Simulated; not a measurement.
# Sn2SO: what a guessed cell relaxes into, part 2 of 3

Where does this trial cell of Sn2SO go when cell and atoms are let free?

DFT PBE, scalar-relativistic, plane waves, PAW. The steps go on from the part before.

## (4) Relaxation on the finer mesh

The end of the coarse run is made exact in the group found at a tolerance of 0.06 Å and reduced to its primitive cell.

File input.yaml:

```yaml
crystal:
  lattice:
    - [3.7168731355, 0.0, 0.0]
    - [-1.8584365678, 3.218906558, 0.0]
    - [0.0, 0.0, 6.8948540159]
  atoms:
    - { symbol: Sn, position: [0.6666666667, 0.3333333333, 0.2218699552] }
    - { symbol: Sn, position: [0.6666666667, 0.3333333333, 0.7781300448] }
    - { symbol: S, position: [0.3333333333, 0.6666666667, 0.5] }
    - { symbol: O, position: [0.0, 0.0, 0.0] }
basis:
  ecutwfc: 420
kpoints:
  mp_grid: { grid: [15, 15, 8] }
hamiltonian:
  xc: pbe
scf:
  occupations: { method: gaussian, width: 0.1 }
output:
  forces: true
  stress: true
  eigenvalues: true
relax:
  adjacent_minimum: "off"
  f_tol: 0.01
  max_steps: 80
  cell: { stress_tol: 0.05 }
```

The run is started by

```
> dft run input.yaml --threads 1 --pin off --max-ram 2048MiB --backend cpu --events-out ev --progress --plain --runs-dir out
```

Standard output:

```text
Warning: RAYON_NUM_THREADS=1 ignored (pool sized by the plan → 1); use --threads N
Engine: dft, aarch64-unknown-linux-gnu
Pseudopotentials: kind: paw
Pseudopotential: Sn, paw, valence charge 14, recommended cutoff 420 eV (normal), Sn.paw
Pseudopotential: S, paw, valence charge 6, recommended cutoff 420 eV (normal), S.paw
Pseudopotential: O, paw, valence charge 6, recommended cutoff 420 eV (normal), O.paw
Functional definition: PBE
  parameter kappa = 0.804
  parameter beta = 0.06672455060314922
  exchange = pbe_x(kappa = kappa, mu = beta*pi^2/3)
  correlation = pbe_c(beta = beta)
Crystal: 4 atoms, lattice volume = 82.492 Å³
Basis set: ecut = 420 eV, 1631 PW (Γ), exchange–correlation on 50×50×96 points (8 copies of the dense FFT grid, shifted against one another)
Bands: 24, of which v1, the nominal top of the filled ones, is band 20 counted from 1 (19 counted from 0)
Symmetry: 12 space group operations
Space group: P-6m2 (ITA 187), of the structure as read, at distance tolerance 4.4e-5 Å
k-points: 135 of 1800 (time reversal used)
Non-local potential: Sn, projectors of the file, l = 0: 2, l = 1: 2, l = 2: 2, l = 3: 2
Non-local potential: S, projectors of the file, l = 0: 2, l = 1: 2, l = 2: 2
Non-local potential: O, projectors of the file, l = 0: 2, l = 1: 2, l = 2: 1
PAW form: soft (Blöchl's): semilocal exchange-correlation on the pseudo side does not see the compensation charge
PAW one-centre angular grid: Sn, 590 points (default); XC on 64 Gauss nodes
PAW one-centre angular grid: S, 110 points (default); XC on 64 Gauss nodes
PAW one-centre angular grid: O, 110 points (default); XC on 64 Gauss nodes
Initial density: superposition of atomic densities (neutral atoms: chi_scale 0, normalization atom), corrected by the library's trained network
Initial wavefunctions: pseudopotential atomic-orbital guess
Functional: x = pbe(κ = 0.804, μ = 0.2195149727645171), c = pbe(β = 0.06672455060314922)
SCF iter   1: F=—  HF=-13517.400461 eV  |F-HF|=—  |Δ(HF+E_count)|=         —  Δρ=1.51e-3  dr2=2.30e-3  ethr=1.77e-3  ⟨swp⟩=6.1  Hψ=15105  notcnv=0
preconditioner: auto → Kerker (q_TF=auto, 2.418 Å⁻¹)  [metal: Δε(μ)=0.038 eV  Ē_g=16.498 eV  σ=0.100 eV  W_gap=0.21  n_scr=22 (ndim 8)  ℏωp=25.9 eV  f_vac=0.003  D(μ)=0.54/eV (n_scr^D=2)]
SCF iter   2: F=—  HF=-13517.400170 eV  |F-HF|=—  |Δ(HF+E_count)|=   2.91e-4  Δρ=9.65e-4  dr2=1.10e-3  ethr=5.75e-6  ⟨swp⟩=2.8  Hψ=7133  notcnv=0
SCF iter   3: F=—  HF=-13517.400875 eV  |F-HF|=—  |Δ(HF+E_count)|=   7.05e-4  Δρ=3.71e-4  dr2=1.29e-4  ethr=2.75e-6  ⟨swp⟩=2.1  Hψ=5946  notcnv=0
SCF iter   4: F=—  HF=-13517.400851 eV  |F-HF|=—  |Δ(HF+E_count)|=   2.43e-5  Δρ=1.82e-4  dr2=3.38e-5  ethr=3.22e-7  ⟨swp⟩=2.5  Hψ=5775  notcnv=0
SCF iter   5: F=—  HF=-13517.400882 eV  |F-HF|=—  |Δ(HF+E_count)|=   3.13e-5  Δρ=5.71e-5  dr2=3.49e-6  ethr=8.45e-8  ⟨swp⟩=2.0  Hψ=5942  notcnv=0
SCF iter   6: F=—  HF=-13517.400881 eV  |F-HF|=—  |Δ(HF+E_count)|=   9.54e-7  Δρ=1.51e-5  dr2=4.89e-7  ethr=8.73e-9  ⟨swp⟩=2.0  Hψ=5882  notcnv=0
SCF iter   7: F=-13517.400881 eV  HF=-13517.400881 eV  |F-HF|=2.05e-8  |Δ(HF+E_count)|=   1.89e-8  Δρ=4.76e-6  dr2=5.95e-8  ethr=2.50e-10  ⟨swp⟩=5.5  Hψ=12834  notcnv=0
SCF 1 converged in 7 iterations: F = -13517.400881 eV  dr2 = 5.95e-8
relax step   1: F+E_penalty+E_count = -13517.40088126 eV  Δ(F+E_penalty+E_count) = +0.000e0 eV  max|allowed force component| = 1.966e-2 eV/Å  Δτ_max = 0.0000 Å  P = +0.094 GPa  Ω = 82.492 Å³  (7 SCF iters, dr2 threshold 1.00e-7 eV, accepted)
Crystal: 4 atoms, lattice volume = 82.732 Å³
Basis set: ecut = 420 eV, 1643 PW (Γ), exchange–correlation on 50×50×96 points (8 copies of the dense FFT grid, shifted against one another)
Initial density: handed on by an earlier stage of this run
Initial wavefunctions: those handed on with the density
iter 1 solved again at ethr=1.12e-6 eV; its pass at ethr=3.10e-3 eV (dr2=4.49e-4 eV) is discarded
SCF iter   1: F=—  HF=-13517.400642 eV  |F-HF|=—  |Δ(HF+E_count)|=         —  Δρ=5.53e-4  dr2=4.62e-4  ethr=1.12e-6  ⟨swp⟩=2.0  Hψ=17744  notcnv=0
preconditioner: auto → Kerker (q_TF=auto, 2.417 Å⁻¹)  [metal: Δε(μ)=0.067 eV  Ē_g=16.496 eV  σ=0.100 eV  W_gap=0.36  n_scr=22 (ndim 8)  ℏωp=25.8 eV  f_vac=0.003  D(μ)=0.52/eV (n_scr^D=2)]
SCF iter   2: F=—  HF=-13517.400584 eV  |F-HF|=—  |Δ(HF+E_count)|=   5.87e-5  Δρ=2.57e-4  dr2=1.21e-4  ethr=1.12e-6  ⟨swp⟩=1.1  Hψ=3249  notcnv=0
SCF iter   3: F=—  HF=-13517.400563 eV  |F-HF|=—  |Δ(HF+E_count)|=   2.08e-5  Δρ=5.07e-5  dr2=6.96e-6  ethr=3.01e-7  ⟨swp⟩=2.0  Hψ=4148  notcnv=0
SCF iter   4: F=—  HF=-13517.400592 eV  |F-HF|=—  |Δ(HF+E_count)|=   2.92e-5  Δρ=1.88e-5  dr2=3.74e-7  ethr=1.74e-8  ⟨swp⟩=2.5  Hψ=5197  notcnv=0
SCF iter   5: F=—  HF=-13517.400592 eV  |F-HF|=—  |Δ(HF+E_count)|=   3.07e-8  Δρ=5.40e-6  dr2=5.10e-8  ethr=9.34e-10  ⟨swp⟩=2.2  Hψ=5424  notcnv=0
SCF iter   6: F=-13517.400592 eV  HF=-13517.400592 eV  |F-HF|=4.68e-9  |Δ(HF+E_count)|=   3.46e-9  Δρ=1.91e-6  dr2=1.03e-8  ethr=1.22e-10  ⟨swp⟩=5.6  Hψ=12078  notcnv=0
SCF 2 converged in 6 iterations: F = -13517.400592 eV  dr2 = 1.03e-8
relax step   2: F+E_penalty+E_count = -13517.40059185 eV  Δ(F+E_penalty+E_count) = +2.894e-4 eV  max|allowed force component| = 5.096e-2 eV/Å  Δτ_max = 0.0052 Å  P = -0.035 GPa  Ω = 82.732 Å³  energy of the carried Pulay correction = -2.641e-4 eV  (6 SCF iters, dr2 threshold 4.88e-8 eV, rejected (line search))
Crystal: 4 atoms, lattice volume = 82.618 Å³
iter 1 solved again at ethr=3.70e-7 eV; its pass at ethr=3.10e-3 eV (dr2=1.48e-4 eV) is discarded
SCF iter   1: F=—  HF=-13517.400874 eV  |F-HF|=—  |Δ(HF+E_count)|=         —  Δρ=3.49e-4  dr2=1.51e-4  ethr=3.70e-7  ⟨swp⟩=2.1  Hψ=17683  notcnv=0
preconditioner: auto → Kerker (q_TF=auto, 2.418 Å⁻¹)  [metal: Δε(μ)=0.048 eV  Ē_g=16.499 eV  σ=0.100 eV  W_gap=0.26  n_scr=22 (ndim 8)  ℏωp=25.8 eV  f_vac=0.003  D(μ)=0.53/eV (n_scr^D=2)]
SCF iter   2: F=—  HF=-13517.400852 eV  |F-HF|=—  |Δ(HF+E_count)|=   2.18e-5  Δρ=1.67e-4  dr2=3.77e-5  ethr=3.70e-7  ⟨swp⟩=1.1  Hψ=3249  notcnv=0
SCF iter   3: F=—  HF=-13517.400878 eV  |F-HF|=—  |Δ(HF+E_count)|=   2.56e-5  Δρ=3.17e-5  dr2=1.48e-6  ethr=9.43e-8  ⟨swp⟩=2.7  Hψ=5732  notcnv=0
SCF iter   4: F=—  HF=-13517.400875 eV  |F-HF|=—  |Δ(HF+E_count)|=   2.90e-6  Δρ=1.02e-5  dr2=1.17e-7  ethr=3.69e-9  ⟨swp⟩=2.7  Hψ=5618  notcnv=0
SCF iter   5: F=—  HF=-13517.400875 eV  |F-HF|=—  |Δ(HF+E_count)|=   1.41e-8  Δρ=2.87e-6  dr2=1.52e-8  ethr=2.94e-10  ⟨swp⟩=2.8  Hψ=5953  notcnv=0
SCF iter   6: F=—  HF=-13517.400875 eV  |F-HF|=—  |Δ(HF+E_count)|=   3.34e-9  Δρ=1.05e-6  dr2=4.19e-9  ethr=3.81e-11  ⟨swp⟩=2.3  Hψ=4992  notcnv=0
SCF iter   7: F=—  HF=-13517.400875 eV  |F-HF|=—  |Δ(HF+E_count)|=  2.42e-10  Δρ=3.93e-7  dr2=6.13e-10  ethr=1.05e-11  ⟨swp⟩=2.0  Hψ=4307  notcnv=0
SCF iter   8: F=-13517.400875 eV  HF=-13517.400875 eV  |F-HF|=1.82e-12  |Δ(HF+E_count)|=  6.55e-11  Δρ=1.29e-7  dr2=2.91e-11  ethr=1.00e-12  ⟨swp⟩=4.1  Hψ=13625  notcnv=0
SCF 3 converged in 8 iterations: F = -13517.400875 eV  dr2 = 2.91e-11
relax step   3: F+E_penalty+E_count = -13517.40087465 eV  Δ(F+E_penalty+E_count) = +6.611e-6 eV  max|allowed force component| = 4.747e-3 eV/Å  Δτ_max = 0.0012 Å  P = +0.019 GPa  Ω = 82.618 Å³  energy of the carried Pulay correction = -1.393e-4 eV  (8 SCF iters, accepted)
Initial wavefunctions: pseudopotential atomic-orbital guess (no wavefunctions were taken with the density)
iter 1 solved again at ethr=1.14e-7 eV; its pass at ethr=3.10e-3 eV (dr2=4.54e-5 eV) is discarded
SCF iter   1: F=—  HF=-13517.400990 eV  |F-HF|=—  |Δ(HF+E_count)|=         —  Δρ=2.46e-5  dr2=1.85e-8  ethr=1.14e-7  ⟨swp⟩=3.2  Hψ=23674  notcnv=0
preconditioner: auto → Kerker (q_TF=auto, 2.418 Å⁻¹)  [metal: Δε(μ)=0.049 eV  Ē_g=16.499 eV  σ=0.100 eV  W_gap=0.27  n_scr=22 (ndim 8)  ℏωp=25.8 eV  f_vac=0.003  D(μ)=0.53/eV (n_scr^D=2)]
SCF iter   2: F=—  HF=-13517.401027 eV  |F-HF|=—  |Δ(HF+E_count)|=   3.69e-5  Δρ=1.24e-5  dr2=4.28e-9  ethr=4.64e-11  ⟨swp⟩=3.5  Hψ=7289  notcnv=0
SCF iter   3: F=—  HF=-13517.401029 eV  |F-HF|=—  |Δ(HF+E_count)|=   1.52e-6  Δρ=1.99e-6  dr2=2.18e-10  ethr=1.07e-11  ⟨swp⟩=2.1  Hψ=4828  notcnv=0
iter 4 did not close the SCF: its close was put off for the readings that it lacked (scf_convergence_deferred on its scf_iter line)
SCF iter   4: F=-13517.401029 eV  HF=-13517.401029 eV  |F-HF|=4.37e-10  |Δ(HF+E_count)|=   3.64e-8  Δρ=2.96e-7  dr2=1.70e-11  ethr=1.00e-12  ⟨swp⟩=2.6  Hψ=5750  notcnv=0
iter 5 did not close the SCF: its close was put off for the readings that it lacked (scf_convergence_deferred on its scf_iter line)
SCF iter   5: F=-13517.401029 eV  HF=-13517.401029 eV  |F-HF|=3.64e-12  |Δ(HF+E_count)|=  4.55e-10  Δρ=2.80e-8  dr2=5.51e-13  ethr=1.00e-12  ⟨swp⟩=1.0  Hψ=3240  notcnv=0
iter 6 did not close the SCF: its close was put off for the readings that it lacked (scf_convergence_deferred on its scf_iter line)
SCF iter   6: F=-13517.401029 eV  HF=-13517.401029 eV  |F-HF|=7.28e-12  |Δ(HF+E_count)|=  7.28e-12  Δρ=7.15e-9  dr2=1.53e-13  ethr=1.00e-12  ⟨swp⟩=1.0  Hψ=3240  notcnv=0
iter 7 did not close the SCF: its close was put off for the readings that it lacked (scf_convergence_deferred on its scf_iter line)
SCF iter   7: F=-13517.401029 eV  HF=-13517.401029 eV  |F-HF|=3.64e-12  |Δ(HF+E_count)|=  7.28e-12  Δρ=2.97e-9  dr2=1.78e-14  ethr=1.00e-12  ⟨swp⟩=1.0  Hψ=3240  notcnv=0
SCF iter   8: F=-13517.401029 eV  HF=-13517.401029 eV  |F-HF|=5.46e-12  |Δ(HF+E_count)|=  3.64e-12  Δρ=1.20e-9  dr2=3.24e-15  ethr=1.00e-12  ⟨swp⟩=1.6  Hψ=7261  notcnv=0
SCF 4 converged in 8 iterations: F = -13517.401029 eV  dr2 = 3.24e-15
relax step   4: F+E_penalty+E_count = -13517.40102866 eV  Δ(F+E_penalty+E_count) = -1.540e-4 eV  max|allowed force component| = 4.704e-3 eV/Å  Δτ_max = 0.0000 Å  P = +0.022 GPa  Ω = 82.618 Å³  stress off target by 5.18e-2 GPa  SCF on the basis re-selected at this cell (its energy is not comparable with the rows above)  (8 SCF iters)
basis re-selected at this cell: Δ(F+E_penalty+E_count) = -1.540e-4 eV, ΔP = +0.003 GPa vs the last step (what re-selecting the basis moved, of the pressure what is left beyond the Pulay correction that the steps carried, after the strain that the cell walked since its last selection, with what the two solves' SCF thresholds leave and, on support functions, any second-order correction that the steps lacked; it is no measure of the basis error at this ecutwfc). This SCF's stress stands 5.18e-2 GPa from its target on what of the cell is left free (relax.cell.stress_tol is 5.00e-2 GPa) and its largest allowed force component is 4.70e-3 eV/Å (relax.f_tol is 1.00e-2 eV/Å): not within both, so this SCF does not close the relaxation
Crystal: 4 atoms, lattice volume = 82.689 Å³
iter 1 solved again at ethr=1.87e-7 eV; its pass at ethr=3.10e-3 eV (dr2=7.48e-5 eV) is discarded
SCF iter   1: F=—  HF=-13517.400962 eV  |F-HF|=—  |Δ(HF+E_count)|=         —  Δρ=1.75e-4  dr2=7.73e-5  ethr=1.87e-7  ⟨swp⟩=2.0  Hψ=17689  notcnv=0
preconditioner: auto → Kerker (q_TF=auto, 2.417 Å⁻¹)  [metal: Δε(μ)=0.060 eV  Ē_g=16.498 eV  σ=0.100 eV  W_gap=0.33  n_scr=22 (ndim 8)  ℏωp=25.8 eV  f_vac=0.003  D(μ)=0.53/eV (n_scr^D=2)]
SCF iter   2: F=—  HF=-13517.400989 eV  |F-HF|=—  |Δ(HF+E_count)|=   2.68e-5  Δρ=8.29e-5  dr2=2.67e-5  ethr=1.87e-7  ⟨swp⟩=1.1  Hψ=3249  notcnv=0
SCF iter   3: F=—  HF=-13517.400984 eV  |F-HF|=—  |Δ(HF+E_count)|=   4.51e-6  Δρ=2.28e-5  dr2=3.38e-6  ethr=6.69e-8  ⟨swp⟩=1.6  Hψ=3336  notcnv=0
SCF iter   4: F=—  HF=-13517.400980 eV  |F-HF|=—  |Δ(HF+E_count)|=   3.71e-6  Δρ=1.18e-5  dr2=2.89e-7  ethr=8.44e-9  ⟨swp⟩=2.4  Hψ=4806  notcnv=0
SCF iter   5: F=—  HF=-13517.400980 eV  |F-HF|=—  |Δ(HF+E_count)|=   3.86e-8  Δρ=5.21e-6  dr2=4.51e-8  ethr=7.23e-10  ⟨swp⟩=2.4  Hψ=5918  notcnv=0
SCF iter   6: F=-13517.400980 eV  HF=-13517.400980 eV  |F-HF|=1.85e-9  |Δ(HF+E_count)|=  5.57e-10  Δρ=1.80e-6  dr2=3.85e-9  ethr=1.68e-11  ⟨swp⟩=3.9  Hψ=13230  notcnv=0
SCF 5 converged in 6 iterations: F = -13517.400980 eV  dr2 = 3.85e-9
relax step   5: F+E_penalty+E_count = -13517.40098030 eV  Δ(F+E_penalty+E_count) = +4.836e-5 eV  max|allowed force component| = 2.097e-3 eV/Å  Δτ_max = 0.0003 Å  P = +0.000 GPa  Ω = 82.689 Å³  energy of the carried Pulay correction = -7.940e-5 eV  (6 SCF iters, dr2 threshold 6.71e-9 eV, accepted)
iter 1 solved again at ethr=1.11e-7 eV; its pass at ethr=3.10e-3 eV (dr2=4.43e-5 eV) is discarded
SCF iter   1: F=—  HF=-13517.401024 eV  |F-HF|=—  |Δ(HF+E_count)|=         —  Δρ=6.58e-6  dr2=8.95e-9  ethr=1.11e-7  ⟨swp⟩=3.3  Hψ=23775  notcnv=0
eigensolver tolerance schedule: the retry pair's looser diagonalisation over-reported the residual by 4946.20 of it (diagonalisation noise at 0.21 of the residual, at the tolerance the schedule requests for it); recorded, not acted on — ethr = c·dr2/N_el stays at c = 1.0e-1
preconditioner: auto → Kerker (q_TF=auto, 2.417 Å⁻¹)  [metal: Δε(μ)=0.060 eV  Ē_g=16.497 eV  σ=0.100 eV  W_gap=0.32  n_scr=22 (ndim 8)  ℏωp=25.8 eV  f_vac=0.003  D(μ)=0.53/eV (n_scr^D=2)]
SCF iter   2: F=—  HF=-13517.401055 eV  |F-HF|=—  |Δ(HF+E_count)|=   3.17e-5  Δρ=3.27e-6  dr2=3.33e-9  ethr=2.24e-11  ⟨swp⟩=3.7  Hψ=8185  notcnv=0
SCF iter   3: F=—  HF=-13517.401055 eV  |F-HF|=—  |Δ(HF+E_count)|=   5.12e-9  Δρ=1.01e-6  dr2=9.78e-10  ethr=8.31e-12  ⟨swp⟩=2.1  Hψ=4772  notcnv=0
SCF iter   4: F=—  HF=-13517.401055 eV  |F-HF|=—  |Δ(HF+E_count)|=  7.51e-10  Δρ=3.97e-7  dr2=3.55e-10  ethr=2.44e-12  ⟨swp⟩=2.0  Hψ=4078  notcnv=0
SCF iter   5: F=—  HF=-13517.401055 eV  |F-HF|=—  |Δ(HF+E_count)|=  1.31e-10  Δρ=1.57e-7  dr2=7.29e-11  ethr=1.00e-12  ⟨swp⟩=2.0  Hψ=4225  notcnv=0
SCF iter   6: F=-13517.401055 eV  HF=-13517.401055 eV  |F-HF|=0.00e0  |Δ(HF+E_count)|=  1.82e-12  Δρ=5.21e-8  dr2=8.18e-12  ethr=1.00e-12  ⟨swp⟩=5.1  Hψ=10988  notcnv=0
SCF 6 converged in 6 iterations: F = -13517.401055 eV  dr2 = 8.18e-12
relax step   6: F+E_penalty+E_count = -13517.40105543 eV  Δ(F+E_penalty+E_count) = -7.512e-5 eV  max|allowed force component| = 2.065e-3 eV/Å  Δτ_max = 0.0000 Å  P = +0.001 GPa  Ω = 82.689 Å³  stress off target by 4.76e-3 GPa  SCF on the basis re-selected at this cell (its energy is not comparable with the rows above)  (6 SCF iters)
basis re-selected at this cell: Δ(F+E_penalty+E_count) = -7.512e-5 eV, ΔP = +0.001 GPa vs the last step (what re-selecting the basis moved, of the pressure what is left beyond the Pulay correction that the steps carried, after the strain that the cell walked since its last selection, with what the two solves' SCF thresholds leave and, on support functions, any second-order correction that the steps lacked; it is no measure of the basis error at this ecutwfc). This SCF's stress stands 4.76e-3 GPa from its target on what of the cell is left free (relax.cell.stress_tol is 5.00e-2 GPa) and its largest allowed force component is 2.07e-3 eV/Å (relax.f_tol is 1.00e-2 eV/Å): within both
SCF converged after 6 iterations
Free energy (F): -13517.401055 eV
Harris-Foulkes:  -13517.401055 eV  (|F-HF|=0.00e0)
Internal energy: -13517.398413 eV  (E = F + TS)
E sigma→0 (E₀):  -13517.399734 eV
Entropy (-TS):   -0.002643 eV (-0.661 meV/atom)
Fermi energy:    9.406661 eV
--- Per-component energies (eV) ---
  E_band       = -187.319861
  E_kinetic    = 648.022606
  E_local      = -2272.276527  (includes V_loc(G=0)·N_el)
  E_nonlocal   = 10.600393
  E_hartree    = 1268.800620
  E_xc         = -937.493056
  E_vxc        = -374.556026  (∫ρ·V_xc dr)
  E_paw        = -9021.829286  (= ΣΔE_a)
  E_vpaw       = -736.713778  (= ΣTr[D̂ρ^β])
  E_aug_tail   = 0.002299  (compensation charges beyond the density's cutoff)
  E_ewald      = -3213.225462
  E_smearing   = -0.002643  (= −TS)
  E_closure    = -0.000000  (closes the sum)
  Σ components = -13517.401055   (vs F -13517.401055, Δ=0.00e0)
--- Forces (eV/Å), atoms counted from 1 ---
  atom   1  Sn     0.00000000     0.00000000    -0.00206533
  atom   2  Sn     0.00000000     0.00000000     0.00206533
  atom   3  S      0.00000000    -0.00000000     0.00000000
  atom   4  O     -0.00000000     0.00000000    -0.00000000
  max |Σ_I F_I| component: 1.48e-16 eV/Å
--- Stress (GPa, compression-positive) ---
       -0.001089       0.000000       0.000000
        0.000000      -0.001089       0.000000
        0.000000       0.000000       0.004756
  P = ⅓ Tr σ = 0.0009 GPa (0.009 kbar)
--- Band table (eV; the first three rows and the last of 135) ---
  k-point 0: bands = ["-12.5437", "-12.4372", "-12.4372", "-12.4270", "-12.4270", "-12.4240", "-12.4240", "-12.3577", "-12.3577", "-12.3548", "-8.4252", "-4.4939", "0.5624", "2.8992", "6.0538", "6.5231", "6.5231", "7.6160", "7.6160", "9.5026", "10.3619", "13.4333", "13.4333", "14.2660"]
  k-point 1: bands = ["-12.5409", "-12.4371", "-12.4371", "-12.4272", "-12.4272", "-12.4230", "-12.4230", "-12.3587", "-12.3587", "-12.3576", "-8.4240", "-4.5027", "0.6013", "2.8539", "6.1200", "6.5253", "6.5253", "7.6160", "7.6160", "9.1705", "10.7073", "13.4369", "13.4369", "14.2036"]
  k-point 2: bands = ["-12.5337", "-12.4367", "-12.4367", "-12.4276", "-12.4276", "-12.4205", "-12.4205", "-12.3649", "-12.3612", "-12.3612", "-8.4211", "-4.5238", "0.7004", "2.7406", "6.2979", "6.5303", "6.5303", "7.6160", "7.6160", "8.6474", "11.2856", "13.4499", "13.4499", "13.7832"]
  k-point 134: bands = ["-12.4919", "-12.4783", "-12.4417", "-12.4144", "-12.4085", "-12.4071", "-12.4027", "-12.3907", "-12.3839", "-12.3399", "-7.9674", "-3.2207", "1.7976", "2.2801", "4.0622", "4.3173", "6.3906", "6.4292", "7.3367", "8.3002", "9.0731", "9.9724", "11.6208", "13.1428"]
--- Relaxed structure (4 steps of the walk, 3 accepted, 2 SCFs on fresh bases) ---
  F+E_penalty+E_count = -13517.40105543 eV   max|allowed force component| = 2.065e-3 eV/Å   (the final SCF, on the basis selected at the relaxed cell)
  cell:  # Å, volume = 82.6891 Å³
    - [3.7239264708144764, 2.8922244101561922e-11, 0.0]
    - [-1.8619632354322855, 3.2250149255362053, 0.0]
    - [0.0, 0.0, 6.885181069926437]
  atoms:
    - { symbol: Sn, position: [0.6666666666666666, 0.3333333333333334, 0.22164824818803497] }
    - { symbol: Sn, position: [0.6666666666666666, 0.3333333333333334, 0.7783517518119653] }
    - { symbol: S, position: [0.33333333333333337, 0.666666666666667, 0.5000000000000001] }
    - { symbol: O, position: [-2.3129646347434486e-17, -1.8503717076008887e-17, 0.0] }
```

It took 3 min on 1 thread of Arm Neoverse V1, shared host; peak memory 0.49 GiB.

Relaxation path:

| step | energy from step 1 (eV/cell) | largest force component (eV/Å) | pressure (GPa) | volume (Å³) |
| --- | --- | --- | --- | --- |
| 1 | 0.0000 | 0.0197 | 0.09 | 82.49 |
| 2 | 0.0003 | 0.0510 | -0.04 | 82.73 |
| 3 | 0.0000 | 0.0047 | 0.02 | 82.62 |
| 4 | -0.0001 | 0.0047 | 0.02 | 82.62 |
| 5 | -0.0001 | 0.0021 | 0.00 | 82.69 |
| 6 | -0.0002 | 0.0021 | 0.00 | 82.69 |

Step 1 is the start. Steps 4, 6 each repeat the geometry before them on a plane-wave basis chosen anew, so the energy can jump there without any move. Step 2 was tried and not accepted.

|  | before | after | change |
| --- | --- | --- | --- |
| a (Å) | 3.717 | 3.724 | +0.2 % |
| b (Å) | 3.717 | 3.724 | +0.2 % |
| c (Å) | 6.895 | 6.885 | -0.1 % |
| volume (Å³/atom) | 20.62 | 20.67 | +0.2 % |
| shortest distance (Å) | 2.635 | 2.637 | 0.0 % |
| space group (0.01 Å) | P-6m2 | P-6m2 | same |

The run keeps the 12 symmetry operations of the start, so it could not have lowered the symmetry.

[end of part 2 of 3]
